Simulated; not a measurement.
**PdPt3: what a guessed cell relaxes into**

The task: take a trial cell of PdPt3 to zero force and stress.

Method: DFT PBE, scalar-relativistic, plane waves, PAW.

2 further runs of the same task are left out: 1 that didn't finish, 1 set aside as unsound or not needed.

### 1 The system as given

The structure is cubic, space group Fm-3m (No. 225). The conventional cell has a = 6.361 Å, b = 6.361 Å, c = 6.361 Å, α = 90.00°, β = 90.00°, γ = 90.00°. Pd (site symmetry m-3m) has 8 Pt at 2.75 Å as nearest neighbours. Pt (site symmetry -43m) is surrounded by 4 Pd at 2.75 Å and 4 Pt at 2.75 Å. Pt (site symmetry m-3m) is surrounded by 8 Pt at 2.75 Å.

Structure file:

```xyz
4
Lattice="0.0000 3.1805 3.1805 3.1805 0.0000 3.1805 3.1805 3.1805 0.0000" Properties=species:S:1:pos:R:3 pbc="T T T"
Pd    3.1805    3.1805    3.1805
Pt    1.5903    1.5903    1.5903
Pt    4.7708    4.7708    4.7708
Pt    0.0000    0.0000    0.0000
```

Recipe of the guess: random cell by space group and Wyckoff sites (Fm-3m, No. 225). Lengths come from tabulated atomic sizes and are only a guess.

### 2 A first look at the guess

Input file input.yaml:

```yaml
crystal:
  lattice:
    - [0.0, 3.18050337, 3.18050337]
    - [3.18050337, 0.0, 3.18050337]
    - [3.18050337, 3.18050337, 0.0]
  atoms:
    - { symbol: Pd, position: [0.5, 0.5, 0.5] }
    - { symbol: Pt, position: [0.25, 0.25, 0.25] }
    - { symbol: Pt, position: [0.75, 0.75, 0.75] }
    - { symbol: Pt, position: [0.0, 0.0, 0.0] }
basis:
  ecutwfc: 420
kpoints:
  mp_grid: { grid: [6, 6, 6] }
hamiltonian:
  xc: pbe
scf:
  occupations: { method: gaussian, width: 0.1 }
  lower_state_search: "off"
output:
  forces: true
  stress: true
  eigenvalues: true
```

On the command line:

```bash
$ dft run input.yaml --threads 1 --pin off --max-ram 2560MiB --backend cpu --events-out ev --progress --plain --runs-dir out
```

Standard output (excerpt; [...] marks lines left out):

```text
Warning: RAYON_NUM_THREADS=1 ignored (pool sized by the plan → 1); use --threads N
[...]
Pseudopotentials: kind: paw
Pseudopotential: Pd, paw, valence charge 18, recommended cutoff 420 eV (normal), Pd.paw
Pseudopotential: Pt, paw, valence charge 18, recommended cutoff 420 eV (normal), Pt.paw
Functional definition: PBE
[...]
Crystal: 4 atoms, lattice volume = 64.345 Å³
Basis set: ecut = 420 eV, 1243 PW (Γ), exchange–correlation on 64×64×64 points (8 copies of the dense FFT grid, shifted against one another)
Bands: 44, of which v1, the nominal top of the filled ones, is band 36 counted from 1 (35 counted from 0)
Symmetry: 48 space group operations
Space group: Fm-3m (ITA 225), of the structure as read, at distance tolerance 4.0e-5 Å
k-points: 16 of 216
[...]
SCF iter   1: F=—  HF=-44541.594651 eV  |F-HF|=—  |Δ(HF+E_count)|=         —  Δρ=4.64e-3  dr2=4.34e-3  ethr=1.77e-3  ⟨swp⟩=5.3  Hψ=2492  notcnv=0  defer=19
[...]
SCF iter   6: F=-44541.595820 eV  HF=-44541.595820 eV  |F-HF|=3.15e-9  |Δ(HF+E_count)|=   1.78e-9  Δρ=3.76e-6  dr2=9.91e-9  ethr=1.22e-10  ⟨swp⟩=6.4  Hψ=2620  notcnv=0
[...]
SCF converged after 6 iterations
Free energy (F): -44541.595820 eV
[...]
E sigma→0 (E₀):  -44541.581768 eV
Entropy (-TS):   -0.028104 eV (-7.026 meV/atom)
Fermi energy:    20.440564 eV
[...]
--- Forces (eV/Å), atoms counted from 1 ---
  atom   1  Pd     0.00000000    -0.00000000     0.00000000
  atom   2  Pt    -0.00000000     0.00000000     0.00000000
  atom   3  Pt     0.00000000     0.00000000     0.00000000
  atom   4  Pt    -0.00000000     0.00000000    -0.00000000
[...]
--- Stress (GPa, compression-positive) ---
       -4.816960      -0.000000      -0.000000
        0.000000      -4.816960      -0.000000
       -0.000000      -0.000000      -4.816960
  P = ⅓ Tr σ = -4.8170 GPa (-48.170 kbar)
--- Band table (eV; the first three rows and the last of 16) ---
[...]
```

Wall time 2.4 s (1 thread of Intel Xeon Platinum 8259CL at 2.50GHz (Skylake/Cascade Lake), shared host); peak memory 0.41 GiB.

The probe gives pressure -4.8 GPa, largest force 0.00 eV/Å, gap on this mesh none (metal). A guess like this is first relaxed loosely on the coarse mesh.

### 3 Rough relaxation on the coarse mesh

Edit input.yaml of step 2 so:

```diff
@@ -23 +23,6 @@
   eigenvalues: true
+relax:
+  adjacent_minimum: "off"
+  f_tol: 0.04
+  max_steps: 70
+  cell: { stress_tol: 0.4 }
```

On the command line:

```bash
$ dft run input.yaml --threads 1 --pin off --max-ram 2560MiB --backend cpu --events-out ev --progress --plain --runs-dir out
```

Standard output:

```text
Warning: RAYON_NUM_THREADS=1 ignored (pool sized by the plan → 1); use --threads N
Engine: dft, x86_64-unknown-linux-gnu
[... 4 set-up lines as earlier in the session ...]
  parameter kappa = 0.804
  parameter beta = 0.06672455060314922
  exchange = pbe_x(kappa = kappa, mu = beta*pi^2/3)
  correlation = pbe_c(beta = beta)
Crystal: 4 atoms, lattice volume = 64.345 Å³
Basis set: ecut = 420 eV, 1243 PW (Γ), exchange–correlation on 64×64×64 points (8 copies of the dense FFT grid, shifted against one another)
Bands: 44, of which v1, the nominal top of the filled ones, is band 36 counted from 1 (35 counted from 0)
[... 2 set-up lines as earlier in the session ...]
k-points: 16 of 216
Non-local potential: Pd, projectors of the file, l = 0: 2, l = 1: 2, l = 2: 2, l = 3: 1
Non-local potential: Pt, projectors of the file, l = 0: 3, l = 1: 2, l = 2: 2, l = 3: 1
PAW form: soft (Blöchl's): semilocal exchange-correlation on the pseudo side does not see the compensation charge
PAW one-centre angular grid: Pd, 590 points (default); XC on 64 Gauss nodes
PAW one-centre angular grid: Pt, 590 points (default); XC on 64 Gauss nodes
Initial density: superposition of atomic densities (neutral atoms: chi_scale 0, normalization atom), corrected by the library's trained network
Initial wavefunctions: pseudopotential atomic-orbital guess
Functional: x = pbe(κ = 0.804, μ = 0.2195149727645171), c = pbe(β = 0.06672455060314922)
SCF iter   1: F=—  HF=-44541.594651 eV  |F-HF|=—  |Δ(HF+E_count)|=         —  Δρ=4.64e-3  dr2=4.34e-3  ethr=1.77e-3  ⟨swp⟩=5.3  Hψ=2492  notcnv=0  defer=19
preconditioner: auto → Kerker (q_TF=auto, 2.780 Å⁻¹)  [metal: Δε(μ)=0.062 eV  Ē_g=8.570 eV  σ=0.100 eV  W_gap=0.32  n_scr=14 (ndim 8)  ℏωp=29.3 eV  f_vac=0.000  D(μ)=5.63/eV (n_scr^D=64)]
SCF iter   2: F=—  HF=-44541.595350 eV  |F-HF|=—  |Δ(HF+E_count)|=   7.00e-4  Δρ=2.51e-3  dr2=1.13e-3  ethr=6.02e-6  ⟨swp⟩=1.5  Hψ=865  notcnv=0  defer=19
SCF iter   3: F=—  HF=-44541.595802 eV  |F-HF|=—  |Δ(HF+E_count)|=   4.52e-4  Δρ=2.77e-4  dr2=2.15e-5  ethr=1.57e-6  ⟨swp⟩=2.2  Hψ=912  notcnv=0  defer=19
SCF iter   4: F=—  HF=-44541.595820 eV  |F-HF|=—  |Δ(HF+E_count)|=   1.76e-5  Δρ=5.92e-5  dr2=1.63e-6  ethr=2.99e-8  ⟨swp⟩=2.2  Hψ=960  notcnv=0  defer=19
iter 5 did not close the SCF: its close was put off for the readings that it lacked (scf_convergence_deferred on its scf_iter line)
SCF iter   5: F=-44541.595820 eV  HF=-44541.595820 eV  |F-HF|=2.75e-8  |Δ(HF+E_count)|=   2.54e-7  Δρ=1.41e-5  dr2=8.81e-8  ethr=2.26e-9  ⟨swp⟩=2.6  Hψ=973  notcnv=0  defer=19
SCF iter   6: F=-44541.595820 eV  HF=-44541.595820 eV  |F-HF|=3.14e-9  |Δ(HF+E_count)|=   1.78e-9  Δρ=3.76e-6  dr2=9.90e-9  ethr=1.22e-10  ⟨swp⟩=6.4  Hψ=2619  notcnv=0
SCF 1 converged in 6 iterations: F = -44541.595820 eV  dr2 = 9.90e-9
relax step   1: F+E_penalty+E_count = -44541.59582011 eV  Δ(F+E_penalty+E_count) = +0.000e0 eV  max|allowed force component| = 9.830e-18 eV/Å  Δτ_max = 0.0000 Å  P = -4.817 GPa  Ω = 64.345 Å³  (6 SCF iters, dr2 threshold 1.00e-7 eV, accepted)
Crystal: 4 atoms, lattice volume = 60.126 Å³
Basis set: ecut = 420 eV, 1211 PW (Γ), exchange–correlation on 64×64×64 points (8 copies of the dense FFT grid, shifted against one another)
Initial density: handed on by an earlier stage of this run
Initial wavefunctions: those handed on with the density
iter 1 solved again at ethr=4.67e-5 eV; its pass at ethr=3.10e-3 eV (dr2=3.36e-2 eV) is discarded
SCF iter   1: F=—  HF=-44541.535430 eV  |F-HF|=—  |Δ(HF+E_count)|=         —  Δρ=6.66e-3  dr2=3.42e-2  ethr=4.67e-5  ⟨swp⟩=1.5  Hψ=2906  notcnv=0
preconditioner: auto → Kerker (q_TF=auto, 2.811 Å⁻¹)  [metal: Δε(μ)=0.067 eV  Ē_g=9.183 eV  σ=0.100 eV  W_gap=0.33  n_scr=14 (ndim 8)  ℏωp=30.3 eV  f_vac=0.000  D(μ)=5.30/eV (n_scr^D=58)]
SCF iter   2: F=—  HF=-44541.532149 eV  |F-HF|=—  |Δ(HF+E_count)|=   3.28e-3  Δρ=3.62e-3  dr2=9.77e-3  ethr=4.67e-5  ⟨swp⟩=1.0  Hψ=704  notcnv=0
SCF iter   3: F=—  HF=-44541.530767 eV  |F-HF|=—  |Δ(HF+E_count)|=   1.38e-3  Δρ=6.67e-4  dr2=4.13e-4  ethr=1.36e-5  ⟨swp⟩=1.1  Hψ=705  notcnv=0
SCF iter   4: F=—  HF=-44541.530720 eV  |F-HF|=—  |Δ(HF+E_count)|=   4.69e-5  Δρ=1.61e-4  dr2=1.12e-5  ethr=5.74e-7  ⟨swp⟩=1.2  Hψ=707  notcnv=0
SCF iter   5: F=—  HF=-44541.530726 eV  |F-HF|=—  |Δ(HF+E_count)|=   5.79e-6  Δρ=2.67e-5  dr2=5.69e-7  ethr=1.55e-8  ⟨swp⟩=2.2  Hψ=1068  notcnv=0
SCF iter   6: F=-44541.530726 eV  HF=-44541.530726 eV  |F-HF|=2.12e-8  |Δ(HF+E_count)|=   1.68e-8  Δρ=7.41e-6  dr2=3.94e-8  ethr=5.56e-10  ⟨swp⟩=4.3  Hψ=2205  notcnv=0
SCF 2 converged in 6 iterations: F = -44541.530726 eV  dr2 = 3.94e-8
relax step   2: F+E_penalty+E_count = -44541.53072609 eV  Δ(F+E_penalty+E_count) = +6.509e-2 eV  max|allowed force component| = 5.551e-17 eV/Å  Δτ_max = 0.0000 Å  P = +11.032 GPa  Ω = 60.126 Å³  energy of the carried Pulay correction = +1.759e-3 eV  (6 SCF iters, dr2 threshold 4.00e-7 eV, rejected (line search))
Crystal: 4 atoms, lattice volume = 63.002 Å³
iter 1 solved again at ethr=2.43e-5 eV; its pass at ethr=3.10e-3 eV (dr2=1.75e-2 eV) is discarded
SCF iter   1: F=—  HF=-44541.621356 eV  |F-HF|=—  |Δ(HF+E_count)|=         —  Δρ=4.59e-3  dr2=1.77e-2  ethr=2.43e-5  ⟨swp⟩=1.6  Hψ=2877  notcnv=0
preconditioner: auto → Kerker (q_TF=auto, 2.790 Å⁻¹)  [metal: Δε(μ)=0.037 eV  Ē_g=8.823 eV  σ=0.100 eV  W_gap=0.20  n_scr=14 (ndim 8)  ℏωp=29.6 eV  f_vac=0.000  D(μ)=5.26/eV (n_scr^D=58)]
SCF iter   2: F=—  HF=-44541.619759 eV  |F-HF|=—  |Δ(HF+E_count)|=   1.60e-3  Δρ=2.49e-3  dr2=4.99e-3  ethr=2.43e-5  ⟨swp⟩=1.0  Hψ=704  notcnv=0
SCF iter   3: F=—  HF=-44541.619089 eV  |F-HF|=—  |Δ(HF+E_count)|=   6.70e-4  Δρ=4.59e-4  dr2=1.91e-4  ethr=6.93e-6  ⟨swp⟩=1.1  Hψ=705  notcnv=0
SCF iter   4: F=—  HF=-44541.619074 eV  |F-HF|=—  |Δ(HF+E_count)|=   1.51e-5  Δρ=1.10e-4  dr2=4.61e-6  ethr=2.65e-7  ⟨swp⟩=1.5  Hψ=845  notcnv=0
SCF iter   5: F=—  HF=-44541.619052 eV  |F-HF|=—  |Δ(HF+E_count)|=   2.17e-5  Δρ=1.91e-5  dr2=3.30e-7  ethr=6.40e-9  ⟨swp⟩=2.4  Hψ=1054  notcnv=0
SCF iter   6: F=—  HF=-44541.619052 eV  |F-HF|=—  |Δ(HF+E_count)|=   6.92e-9  Δρ=4.04e-6  dr2=7.80e-9  ethr=4.58e-10  ⟨swp⟩=1.0  Hψ=704  notcnv=0
SCF iter   7: F=-44541.619052 eV  HF=-44541.619052 eV  |F-HF|=4.37e-11  |Δ(HF+E_count)|=  6.40e-10  Δρ=1.13e-6  dr2=6.47e-10  ethr=3.56e-12  ⟨swp⟩=4.2  Hψ=2255  notcnv=0
SCF 3 converged in 7 iterations: F = -44541.619052 eV  dr2 = 6.47e-10
relax step   3: F+E_penalty+E_count = -44541.61905201 eV  Δ(F+E_penalty+E_count) = -2.323e-2 eV  max|allowed force component| = 4.510e-17 eV/Å  Δτ_max = 0.0000 Å  P = -0.492 GPa  Ω = 63.002 Å³  energy of the carried Pulay correction = +5.475e-4 eV  (7 SCF iters, accepted)
Crystal: 4 atoms, lattice volume = 62.852 Å³
iter 1 solved again at ethr=5.88e-8 eV; its pass at ethr=3.10e-3 eV (dr2=4.23e-5 eV) is discarded
SCF iter   1: F=—  HF=-44541.619335 eV  |F-HF|=—  |Δ(HF+E_count)|=         —  Δρ=2.37e-4  dr2=4.69e-5  ethr=5.88e-8  ⟨swp⟩=2.0  Hψ=2708  notcnv=0
preconditioner: auto → Kerker (q_TF=auto, 2.791 Å⁻¹)  [metal: Δε(μ)=0.031 eV  Ē_g=8.838 eV  σ=0.100 eV  W_gap=0.17  n_scr=14 (ndim 8)  ℏωp=29.6 eV  f_vac=0.000  D(μ)=5.43/eV (n_scr^D=58)]
SCF iter   2: F=—  HF=-44541.619333 eV  |F-HF|=—  |Δ(HF+E_count)|=   1.68e-6  Δρ=1.27e-4  dr2=1.28e-5  ethr=5.88e-8  ⟨swp⟩=1.0  Hψ=704  notcnv=0
SCF iter   3: F=—  HF=-44541.619331 eV  |F-HF|=—  |Δ(HF+E_count)|=   1.83e-6  Δρ=2.60e-5  dr2=6.78e-7  ethr=1.77e-8  ⟨swp⟩=1.0  Hψ=704  notcnv=0
iter 4 did not close the SCF: its close was put off for the readings that it lacked (scf_convergence_deferred on its scf_iter line)
SCF iter   4: F=-44541.619331 eV  HF=-44541.619331 eV  |F-HF|=1.74e-9  |Δ(HF+E_count)|=   9.79e-8  Δρ=6.63e-6  dr2=1.70e-8  ethr=9.41e-10  ⟨swp⟩=1.0  Hψ=704  notcnv=0
iter 5 did not close the SCF: its close was put off for the readings that it lacked (scf_convergence_deferred on its scf_iter line)
SCF iter   5: F=-44541.619331 eV  HF=-44541.619331 eV  |F-HF|=1.03e-9  |Δ(HF+E_count)|=   1.24e-9  Δρ=1.38e-6  dr2=1.49e-9  ethr=2.36e-11  ⟨swp⟩=2.2  Hψ=1070  notcnv=0
SCF iter   6: F=-44541.619331 eV  HF=-44541.619331 eV  |F-HF|=6.55e-11  |Δ(HF+E_count)|=  7.28e-11  Δρ=3.62e-7  dr2=9.94e-11  ethr=2.06e-12  ⟨swp⟩=1.1  Hψ=1705  notcnv=0
SCF 4 converged in 6 iterations: F = -44541.619331 eV  dr2 = 9.94e-11
relax step   4: F+E_penalty+E_count = -44541.61933138 eV  Δ(F+E_penalty+E_count) = -2.794e-4 eV  max|allowed force component| = 4.742e-17 eV/Å  Δτ_max = 0.0000 Å  P = +0.027 GPa  Ω = 62.852 Å³  energy of the carried Pulay correction = +6.091e-4 eV  (6 SCF iters, dr2 threshold 4.00e-7 eV, accepted)
Basis set: ecut = 420 eV, 1243 PW (Γ), exchange–correlation on 60×60×60 points (8 copies of the dense FFT grid, shifted against one another)
Initial wavefunctions: pseudopotential atomic-orbital guess (no wavefunctions were taken with the density)
iter 1 solved again at ethr=1.92e-8 eV; its pass at ethr=3.10e-3 eV (dr2=1.39e-5 eV) is discarded
SCF iter   1: F=—  HF=-44541.618695 eV  |F-HF|=—  |Δ(HF+E_count)|=         —  Δρ=6.56e-5  dr2=4.69e-7  ethr=1.92e-8  ⟨swp⟩=3.3  Hψ=4222  notcnv=0
preconditioner: auto → Kerker (q_TF=auto, 2.791 Å⁻¹)  [metal: Δε(μ)=0.031 eV  Ē_g=8.840 eV  σ=0.100 eV  W_gap=0.17  n_scr=14 (ndim 8)  ℏωp=29.6 eV  f_vac=0.000  D(μ)=5.42/eV (n_scr^D=58)]
SCF iter   2: F=—  HF=-44541.618692 eV  |F-HF|=—  |Δ(HF+E_count)|=   3.11e-6  Δρ=3.43e-5  dr2=1.25e-7  ethr=6.52e-10  ⟨swp⟩=2.6  Hψ=1280  notcnv=0
iter 3 did not close the SCF: its close was put off for the readings that it lacked (scf_convergence_deferred on its scf_iter line)
SCF iter   3: F=-44541.618692 eV  HF=-44541.618692 eV  |F-HF|=9.60e-10  |Δ(HF+E_count)|=   2.94e-8  Δρ=3.48e-6  dr2=1.28e-9  ethr=1.74e-10  ⟨swp⟩=3.0  Hψ=1279  notcnv=0
iter 4 did not close the SCF: its close was put off for the readings that it lacked (scf_convergence_deferred on its scf_iter line)
SCF iter   4: F=-44541.618692 eV  HF=-44541.618692 eV  |F-HF|=1.46e-11  |Δ(HF+E_count)|=   1.17e-9  Δρ=4.20e-7  dr2=3.62e-11  ethr=1.78e-12  ⟨swp⟩=2.1  Hψ=1168  notcnv=0
iter 5 did not close the SCF: its close was put off for the readings that it lacked (scf_convergence_deferred on its scf_iter line)
SCF iter   5: F=-44541.618692 eV  HF=-44541.618692 eV  |F-HF|=7.28e-12  |Δ(HF+E_count)|=  3.64e-11  Δρ=9.44e-8  dr2=5.78e-12  ethr=1.00e-12  ⟨swp⟩=1.0  Hψ=704  notcnv=0
iter 6 did not close the SCF: its close was put off for the readings that it lacked (scf_convergence_deferred on its scf_iter line)
SCF iter   6: F=-44541.618692 eV  HF=-44541.618692 eV  |F-HF|=0.00e0  |Δ(HF+E_count)|=  7.28e-12  Δρ=1.56e-8  dr2=2.72e-13  ethr=1.00e-12  ⟨swp⟩=1.0  Hψ=704  notcnv=0
SCF iter   7: F=-44541.618692 eV  HF=-44541.618692 eV  |F-HF|=7.28e-12  |Δ(HF+E_count)|=    0.00e0  Δρ=3.62e-9  dr2=7.96e-15  ethr=1.00e-12  ⟨swp⟩=1.7  Hψ=1494  notcnv=0
SCF 5 converged in 7 iterations: F = -44541.618692 eV  dr2 = 7.96e-15
relax step   5: F+E_penalty+E_count = -44541.61869191 eV  Δ(F+E_penalty+E_count) = +6.395e-4 eV  max|allowed force component| = 4.742e-17 eV/Å  Δτ_max = 0.0000 Å  P = +0.037 GPa  Ω = 62.852 Å³  stress off target by 3.71e-2 GPa  SCF on the basis re-selected at this cell (its energy is not comparable with the rows above)  (7 SCF iters)
basis re-selected at this cell: Δ(F+E_penalty+E_count) = +6.395e-4 eV, ΔP = +0.010 GPa vs the last step (what re-selecting the basis moved, of the pressure what is left beyond the Pulay correction that the steps carried, after the strain that the cell walked since its last selection, with what the two solves' SCF thresholds leave and, on support functions, any second-order correction that the steps lacked; it is no measure of the basis error at this ecutwfc). The dense FFT grid was sized anew with the basis: this SCF ran on 30×30×30 points, the steps before it on 32×32×32, so part of this shift can come from that change (see relax.cell in the input reference). This SCF's stress stands 3.71e-2 GPa from its target on what of the cell is left free (relax.cell.stress_tol is 4.00e-1 GPa) and its largest allowed force component is 4.74e-17 eV/Å (relax.f_tol is 4.00e-2 eV/Å): within both
SCF converged after 7 iterations
Free energy (F): -44541.618692 eV
Harris-Foulkes:  -44541.618692 eV  (|F-HF|=7.28e-12)
Internal energy: -44541.591598 eV  (E = F + TS)
E sigma→0 (E₀):  -44541.605145 eV
Entropy (-TS):   -0.027094 eV (-6.774 meV/atom)
Fermi energy:    21.099202 eV
--- Per-component energies (eV) ---
  E_band       = -601.081579
  E_kinetic    = 2425.052677
  E_local      = -6386.588622  (includes V_loc(G=0)·N_el)
  E_nonlocal   = 817.844008
  E_hartree    = 2428.349268
  E_xc         = -952.991445
  E_vxc        = -1118.732126  (∫ρ·V_xc dr)
  E_paw        = -32112.575030  (= ΣΔE_a)
  E_vpaw       = -1195.356855  (= ΣTr[D̂ρ^β])
  E_aug_tail   = 0.000798  (compensation charges beyond the density's cutoff)
  E_ewald      = -10760.683253
  E_smearing   = -0.027094  (= −TS)
  E_closure    = 0.000000  (closes the sum)
  Σ components = -44541.618692   (vs F -44541.618692, Δ=0.00e0)
--- Forces (eV/Å), atoms counted from 1 ---
  atom   1  Pd     0.00000000    -0.00000000     0.00000000
  atom   2  Pt    -0.00000000    -0.00000000    -0.00000000
  atom   3  Pt     0.00000000     0.00000000     0.00000000
  atom   4  Pt    -0.00000000     0.00000000     0.00000000
  max |Σ_I F_I| component: 2.31e-17 eV/Å
--- Stress (GPa, compression-positive) ---
        0.037064      -0.000000      -0.000000
       -0.000000       0.037064       0.000000
       -0.000000       0.000000       0.037064
  P = ⅓ Tr σ = 0.0371 GPa (0.371 kbar)
--- Band table (eV; the first three rows and the last of 16) ---
  k-point 0: bands = ["-77.0842", "-76.9050", "-76.9026", "-63.1322", "-31.3520", "-31.3520", "-31.3520", "-31.1583", "-31.1583", "-31.1583", "-31.0643", "-31.0643", "-31.0643", "-28.8630", "-28.8630", "-28.8630", "12.1039", "15.2206", "15.2206", "16.9167", "16.9167", "16.9167", "16.9747", "16.9747", "16.9747", "17.7552", "17.7552", "17.7552", "19.9892", "19.9892", "20.2802", "20.2802", "20.5456", "20.5456", "21.4372", "21.4372", "21.4372", "26.1038", "27.2099", "29.0219", "29.0219", "29.0219", "30.0042", "30.0042"]
  k-point 1: bands = ["-77.0838", "-76.9051", "-76.9029", "-63.1322", "-31.3573", "-31.3573", "-31.3530", "-31.1532", "-31.1532", "-31.1454", "-31.0760", "-31.0643", "-31.0643", "-28.8637", "-28.8627", "-28.8627", "12.5096", "15.4511", "15.4511", "16.2184", "16.6516", "16.6516", "17.2669", "17.2669", "17.2972", "17.6620", "17.6620", "18.1108", "19.9231", "19.9231", "20.2331", "20.2331", "20.3870", "20.4612", "20.4612", "21.2580", "21.2580", "25.8509", "26.9873", "28.6450", "28.9454", "28.9454", "29.0204", "29.2699"]
  k-point 2: bands = ["-77.0830", "-76.9051", "-76.9037", "-63.1322", "-31.3671", "-31.3671", "-31.3499", "-31.1443", "-31.1443", "-31.1237", "-31.1010", "-31.0639", "-31.0639", "-28.8647", "-28.8620", "-28.8620", "13.6023", "16.0013", "16.0689", "16.0689", "16.5877", "16.5877", "16.6005", "17.2454", "17.2454", "17.4126", "17.4126", "18.3897", "19.2399", "19.8691", "19.8691", "20.1538", "20.1538", "20.2868", "20.2868", "20.8492", "20.8492", "23.5797", "27.1502", "28.2691", "28.5277", "28.5277", "29.2005", "29.2005"]
  k-point 15: bands = ["-77.0821", "-76.9052", "-76.9045", "-63.1322", "-31.3967", "-31.3768", "-31.3296", "-31.1714", "-31.1057", "-31.1033", "-31.0952", "-31.0782", "-31.0699", "-28.8660", "-28.8617", "-28.8597", "14.9916", "15.1013", "15.4703", "15.8688", "16.6407", "16.6695", "17.3932", "17.5055", "17.5237", "17.5659", "18.8525", "18.8827", "19.0367", "19.0854", "19.7012", "19.7424", "20.3493", "20.4317", "21.2995", "21.3637", "21.5168", "21.5207", "21.7708", "21.8114", "28.8272", "29.7919", "32.5804", "33.1956"]
--- Relaxed structure (4 steps of the walk, 3 accepted, 1 SCFs on fresh bases) ---
  F+E_penalty+E_count = -44541.61869191 eV   max|allowed force component| = 4.742e-17 eV/Å   (the final SCF, on the basis selected at the relaxed cell)
  cell:  # Å, volume = 62.8522 Å³
    - [-2.0699948883638337e-34, 3.1557084551277077, 3.1557084551277077]
    - [3.1557084551277077, -2.197379189186223e-34, 3.1557084551277077]
    - [3.1557084551277077, 3.1557084551277077, -1.7833802115134566e-34]
  atoms:
    - { symbol: Pd, position: [0.5, 0.5, 0.5] }
    - { symbol: Pt, position: [0.25, 0.25, 0.25] }
    - { symbol: Pt, position: [0.7499999999999999, 0.7499999999999999, 0.7499999999999999] }
    - { symbol: Pt, position: [-3.9078385264198973e-36, -6.455571840617984e-37, 7.544641593882551e-36] }
```

Run time: 12 s. Hardware: 1 thread of Intel Xeon Platinum 8259CL at 2.50GHz (Skylake/Cascade Lake), shared host; peak memory 0.42 GiB.

Step by step:

| step | E - E(step 1) (eV/cell) | largest force component (eV/Å) | pressure (GPa) | volume (Å³) |
| --- | --- | --- | --- | --- |
| 1 | 0.0000 | 0.0000 | -4.82 | 64.35 |
| 2 | 0.0651 | 0.0000 | 11.03 | 60.13 |
| 3 | -0.0232 | 0.0000 | -0.49 | 63.00 |
| 4 | -0.0235 | 0.0000 | 0.03 | 62.85 |
| 5 | -0.0229 | 0.0000 | 0.04 | 62.85 |

Step 1 is the start. Step 5 repeats the geometry before it on a plane-wave basis chosen anew for that cell, so its energy need not be comparable with the rows above. Step 2 was tried and not accepted.

Lengths and angles in the start's conventional setting:

|  | before | after | change |
| --- | --- | --- | --- |
| a (Å) | 6.361 | 6.311 | -0.8 % |
| b (Å) | 6.361 | 6.311 | -0.8 % |
| c (Å) | 6.361 | 6.311 | -0.8 % |
| volume (Å³/atom) | 16.09 | 15.71 | -2.3 % |
| shortest distance (Å) | 2.754 | 2.733 | -0.8 % |
| space group (0.01 Å) | Fm-3m | Fm-3m | same |

Forces and stress were held to the start's 48 operations: a distortion of lower symmetry was not tested.

(Part 1 of 2 ends here.)
